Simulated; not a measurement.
# Sc2C: what a guessed cell relaxes into, part 3 of 3

Where does this trial cell of Sc2C go when cell and atoms are let free?

DFT PBE, scalar-relativistic, plane waves, PAW. The steps go on from the part before.

### Step 5. Spin check on a coarse mesh

Contents of input.yaml:

```yaml
crystal:
  lattice:
    - [0.0, 2.8203307378, 2.8203307378]
    - [2.8203307378, 0.0, 2.8203307378]
    - [2.8203307378, 2.8203307378, 0.0]
  atoms:
    - { symbol: Sc, position: [0.25, 0.25, 0.25] }
    - { symbol: Sc, position: [0.75, 0.75, 0.75] }
    - { symbol: C, position: [0.5, 0.5, 0.5], spin: 1.0 }
basis:
  ecutwfc: 420
kpoints:
  mp_grid: { grid: [6, 6, 6] }
hamiltonian:
  xc: pbe
scf:
  occupations: { method: gaussian, width: 0.1 }
  lower_state_search: "off"
output:
  forces: true
  stress: true
  eigenvalues: true
  populations: true
magnetization:
  spin_polarized: true
```

Command:

```console
$ dft run input.yaml --threads 1 --pin off --max-ram 2560MiB --backend cpu --events-out ev --progress --plain --runs-dir out
```

What it wrote, cut to the lines that bear on the results:

```text
[...]
SCF converged after 15 iterations
Magnetization: 0.0001 μB (13.0001 up, 12.9999 down)
Absolute magnetization: 0.0001 μB (∫|ρ↑−ρ↓|, with the PAW one-centre terms)
Spin contamination: 0.0000 ħ² per cell (⟨S²⟩ above its minimum at these occupations)
Per-site moments (μB) at R_I (Å): [(3.219123799085535e-5, 1.0075222022286747), (3.219123799088929e-5, 1.0075222022286747), (-5.780335569224058e-6, 1.0075222022286747)]
[...]
--- Band table (eV; the first three rows and the last of 32) ---
  k-point 0 ↑: bands = ["-37.1364", "-36.8116", "-15.9360", "-15.9360", "-15.9360", "-15.3633", "-15.3633", "-15.3633", "1.5879", "8.7890", "8.7890", "8.7890", "11.5317", "11.5317", "12.9224", "16.6192", "16.6192", "16.6192"]
[...]
--- Löwdin populations: 3 sites ---
  site symbol       q [e]    m [muB]
     0     Sc     10.4332     0.0001
     1     Sc     10.4332     0.0001
     2      C      4.9740    -0.0000
  spilling = 0.006135 (of n_electrons = 26.000000)
```

Run time: 6 s. Hardware: 1 thread of Arm Neoverse N1, shared host; peak memory 0.29 GiB.

Site by site:

```
atom  Löwdin electrons
 Sc1             10.43
 Sc2             10.43
  C3              4.97
```

The Löwdin counts miss 0.16 of the 26 electrons, which the atomic orbitals do not span, so they are no charges.

The same cell is solved with trial moments on C. The largest site moment that stays is 0.00 μB and the cell's total 0.00 μB. The workflow keeps spin only above 0.25 μB on a site, so the next run goes without spin.

### Step 6. Full relaxation

The end of the coarse run is made exact in the group found at a tolerance of 0.06 Å and reduced to its primitive cell, now 3 atoms.

Contents of input.yaml:

```yaml
crystal:
  lattice:
    - [0.0, 2.8203307378, 2.8203307378]
    - [2.8203307378, 0.0, 2.8203307378]
    - [2.8203307378, 2.8203307378, 0.0]
  atoms:
    - { symbol: Sc, position: [0.25, 0.25, 0.25] }
    - { symbol: Sc, position: [0.75, 0.75, 0.75] }
    - { symbol: C, position: [0.5, 0.5, 0.5] }
basis:
  ecutwfc: 420
kpoints:
  mp_grid: { grid: [14, 14, 14] }
hamiltonian:
  xc: pbe
scf:
  occupations: { method: gaussian, width: 0.1 }
output:
  forces: true
  stress: true
  eigenvalues: true
relax:
  adjacent_minimum: "off"
  f_tol: 0.01
  max_steps: 80
  cell: { stress_tol: 0.05 }
```

Command:

```console
$ dft run input.yaml --threads 1 --pin off --max-ram 2560MiB --backend cpu --events-out ev --progress --plain --runs-dir out
```

What it wrote, cut to the lines that bear on the results:

```text
Warning: RAYON_NUM_THREADS=1 ignored (pool sized by the plan → 1); use --threads N
[...]
Pseudopotentials: kind: paw
Pseudopotential: Sc, paw, valence charge 11, recommended cutoff 420 eV (normal), Sc.paw
Pseudopotential: C, paw, valence charge 4, recommended cutoff 420 eV (normal), C.paw
Functional definition: PBE
[...]
Crystal: 3 atoms, lattice volume = 44.867 Å³
[...]
  F+E_penalty+E_count = -4523.19640463 eV   max|allowed force component| = 1.665e-16 eV/Å   (the final SCF, on the basis selected at the relaxed cell)
  cell:  # Å, volume = 44.9054 Å³
    - [5.891523913035527e-35, 2.8211277675364004, 2.8211277675364004]
    - [2.8211277675364004, 7.006136545231437e-35, 2.8211277675364004]
    - [2.8211277675364004, 2.8211277675364004, -7.961518801399358e-36]
  atoms:
    - { symbol: Sc, position: [0.25, 0.25, 0.25] }
    - { symbol: Sc, position: [0.75, 0.75, 0.75] }
    - { symbol: C, position: [0.5, 0.5, 0.5] }
```

It took 24 s on 1 thread of Arm Neoverse N1, shared host; peak memory 0.37 GiB.

The steps of the relaxation:

| step | energy from step 1 (eV/cell) | largest force component (eV/Å) | pressure (GPa) | volume (Å³) |
| --- | --- | --- | --- | --- |
| 1 | 0.0000 | 0.0000 | 0.08 | 44.87 |
| 2 | 0.0000 | 0.0000 | -0.02 | 44.91 |
| 3 | 0.0000 | 0.0000 | -0.02 | 44.91 |

Step 1 is the start. Step 3 repeats the geometry before it on a plane-wave basis chosen anew for that cell, so its energy need not be comparable with the rows above.

Lengths and angles in the start's conventional setting:

|  | before | after | change |
| --- | --- | --- | --- |
| a (Å) | 5.641 | 5.642 | 0.0 % |
| b (Å) | 5.641 | 5.642 | 0.0 % |
| c (Å) | 5.641 | 5.642 | 0.0 % |
| volume (Å³/atom) | 14.96 | 14.97 | +0.1 % |
| shortest distance (Å) | 2.442 | 2.443 | 0.0 % |
| space group (0.01 Å) | Fm-3m | Fm-3m | same |

Forces and stress were held to the start's 48 operations: a distortion of lower symmetry was not tested.

### Step 7. Summary of results

What follows sums up all 3 parts. Changes of volume or cell count from the first structure of part 1.

| quantity | value |
| --- | --- |
| symmetry at the end (tolerance 0.05 Å) | space group Fm-3m (No. 225) |
| conventional cell | a = 5.642 Å, b = 5.642 Å, c = 5.642 Å, α = 90.00°, β = 90.00°, γ = 90.00° |
| volume | 14.97 Å³/atom |
| energy over the elements | -0.21 eV/atom |
| gap on the mesh | none (metal) |

**Reading.** The symmetry goes from space group Pnnm (No. 58) to space group Fm-3m (No. 225), and the volume per atom grows by 0.6 % from the first guess. It lies below the elements, which doesn't yet make it stable: competing phases were not computed in this session. No finished test with a distortion of lower symmetry is shown, so the end may be a saddle point. Other magnetic orders were not searched.
